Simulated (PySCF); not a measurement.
**One shape, several levels: GaNH2ClF (SMILES [NH2][Ga]([F])[Cl])**

Wanted: a comparison of 4 runs (TPSSh/STO-3G, TPSSh/def2-SVP, TPSSh/def2-TZVP, TPSSh/def2-TZVPP) of GaNH2ClF. The job is set up through a Python script.

The calculation is run with PySCF 2.14.0.

### 1 Starting point

GaNH2ClF: 6 atoms, total charge 0, spin state singlet. As SMILES, `[NH2][Ga]([F])[Cl]`. Geometry: relaxed at PBE0-D4/def2-TZVP.

Bond lengths: N1–Ga2 1.791 Å, Ga2–F3 1.743 Å, Ga2–Cl4 2.117 Å, N1–H5 1.005 Å, N1–H6 1.005 Å. Angles: N1–Ga2–F3 119.0°, N1–Ga2–Cl4 124.0°, F3–Ga2–Cl4 116.9°, Ga2–N1–H5 121.8°, Ga2–N1–H6 122.2°, H5–N1–H6 113.3°.

### 2 The energy at TPSSh/STO-3G (run 1)

File run.py:

```python
from pyscf import gto, dft

mol = gto.Mole()
mol.atom = '''
N       -0.193400       1.027000      -0.045900
Ga       0.233000      -0.711000       0.012900
F        1.569300      -1.221300       1.009300
Cl      -0.740100      -2.208600      -1.123700
H        0.201900       1.691500       0.596800
H       -1.028600       1.358600      -0.495600
'''
mol.basis = 'sto-3g'
mol.max_memory = 1860
mol.verbose = 3
mol.charge = 0
mol.build()

myscf = dft.RKS(mol)
myscf.xc = 'tpssh'
myscf.grids.level = 4
myscf.conv_tol = 1e-10
myscf.kernel()
if not myscf.converged:
    myscf = myscf.newton().run(myscf.mo_coeff, myscf.mo_occ)

etot = myscf.e_tot
print('E(%s) = %.9f' % ('TPSSH', etot))
```

Run with:

```sh
OMP_NUM_THREADS=1 python run.py
```

Log:

```text
converged SCF energy = -2511.21304159616
E(TPSSH) = -2511.213041596
```

Run time: 9.9 s. Hardware: 1 thread of Arm Neoverse V1, shared host; peak memory 0.28 GiB.

### 3 The energy at TPSSh/def2-SVP (run 2)

File calc.py:

```python
from pyscf import gto, dft

mol = gto.Mole()
mol.atom = [
    ('N', (-0.193400, 1.027000, -0.045900)),
    ('Ga', (0.233000, -0.711000, 0.012900)),
    ('F', (1.569300, -1.221300, 1.009300)),
    ('Cl', (-0.740100, -2.208600, -1.123700)),
    ('H', (0.201900, 1.691500, 0.596800)),
    ('H', (-1.028600, 1.358600, -0.495600)),
]
mol.basis = 'def2-svp'
mol.max_memory = 1860
mol.spin = 0
mol.verbose = 3
mol.build()

calc0 = dft.RKS(mol, xc='tpssh')
calc0.grids.level = 4
calc0.conv_tol = 1e-10
calc0.kernel()
if not calc0.converged:
    calc0 = calc0.newton().run(calc0.mo_coeff, calc0.mo_occ)

e_final = calc0.e_tot
print('E = %.10f Eh' % e_final)
```

Run with:

```sh
OMP_NUM_THREADS=1 python calc.py
```

Log:

```text
converged SCF energy = -2540.45238637799
E = -2540.4523863780 Eh
```

It took 25 s on 1 thread of Arm Neoverse V1, shared host; peak memory 0.45 GiB.

Run 3 isn't shown in full; the table further down has it.

### 4 A single-point energy at TPSSh/def2-TZVPP (run 4)

File job.py:

```python
# [NH2][Ga]([F])[Cl]
from pyscf import gto, dft

mol = gto.M(
    atom='''
N     -0.365473     1.940749    -0.086738
Ga     0.440306    -1.343595     0.024377
F      2.965547    -2.307923     1.907301
Cl    -1.398586    -4.173649    -2.123485
H      0.381536     3.196472     1.127789
H     -1.943772     2.567382    -0.936548
''',
    verbose=3,
    max_memory=1860,
    unit='bohr',
    charge=0,
    basis='def2-tzvpp',
    spin=0,
)

calc0 = dft.RKS(mol, xc='tpssh')
calc0.grids.level = 4
calc0.conv_tol = 1e-10
calc0.kernel()
if not calc0.converged:
    calc0 = calc0.newton().run(calc0.mo_coeff, calc0.mo_occ)

e_final = calc0.e_tot
print('Final energy', e_final)
```

Run with:

```sh
OMP_NUM_THREADS=1 python job.py
```

Log:

```text
converged SCF energy = -2541.05054655294
Final energy -2541.0505465529395
```

It took 88 s on 1 thread of Arm Neoverse V1, shared host; peak memory 1.7 GiB.

### 5 Overview of the runs

```csv
run,level,energy (Eh),dipole moment (D),HOMO energy (eV),LUMO energy (eV),wall time
1,TPSSh/STO-3G,-2511.213042,3.42,-1.38,1.31,9.9 s
2,TPSSh/def2-SVP,-2540.452386,3.06,-7.16,-1.26,25 s
3,TPSSh/def2-TZVP,-2541.048962,2.93,-7.36,-1.45,70 s
4,TPSSh/def2-TZVPP,-2541.050547,2.90,-7.37,-1.45,88 s
```

Convergence of the total energy of singlet GaNH2ClF with the basis set, against the last point:

```csv
basis set,from the last (mEh),wall time
STO-3G,+29837.505,9.9 s
def2-SVP,+598.160,25 s
def2-TZVP,+1.584,70 s
def2-TZVPP,+0.000,88 s
```

Convergence of the dipole moment of singlet GaNH2ClF with the basis set, against the last point:

```csv
basis set,from the last (D),wall time
STO-3G,+0.5132,9.9 s
def2-SVP,+0.1536,25 s
def2-TZVP,+0.0241,70 s
def2-TZVPP,+0.0000,88 s
```

### 6 Results

| quantity | value |
| --- | --- |
| run 4: total energy | -2541.05055 Eh |
| run 4: dipole moment | 2.90 D |
| run 4: HOMO energy | -7.37 eV |
| run 4: LUMO energy | -1.45 eV |
| run 4: HOMO–LUMO gap | 5.91 eV |

What this shows: The dipole moment (its size) runs from 2.90 D (TPSSh/def2-TZVPP) to 3.42 D (TPSSh/STO-3G). The HOMO–LUMO gap runs from 2.69 eV (TPSSh/STO-3G) to 5.91 eV (TPSSh/def2-TZVPP). In run 1 the basis is minimal, so the values are rough. All runs together took 3.2 min, the longest 88 s.
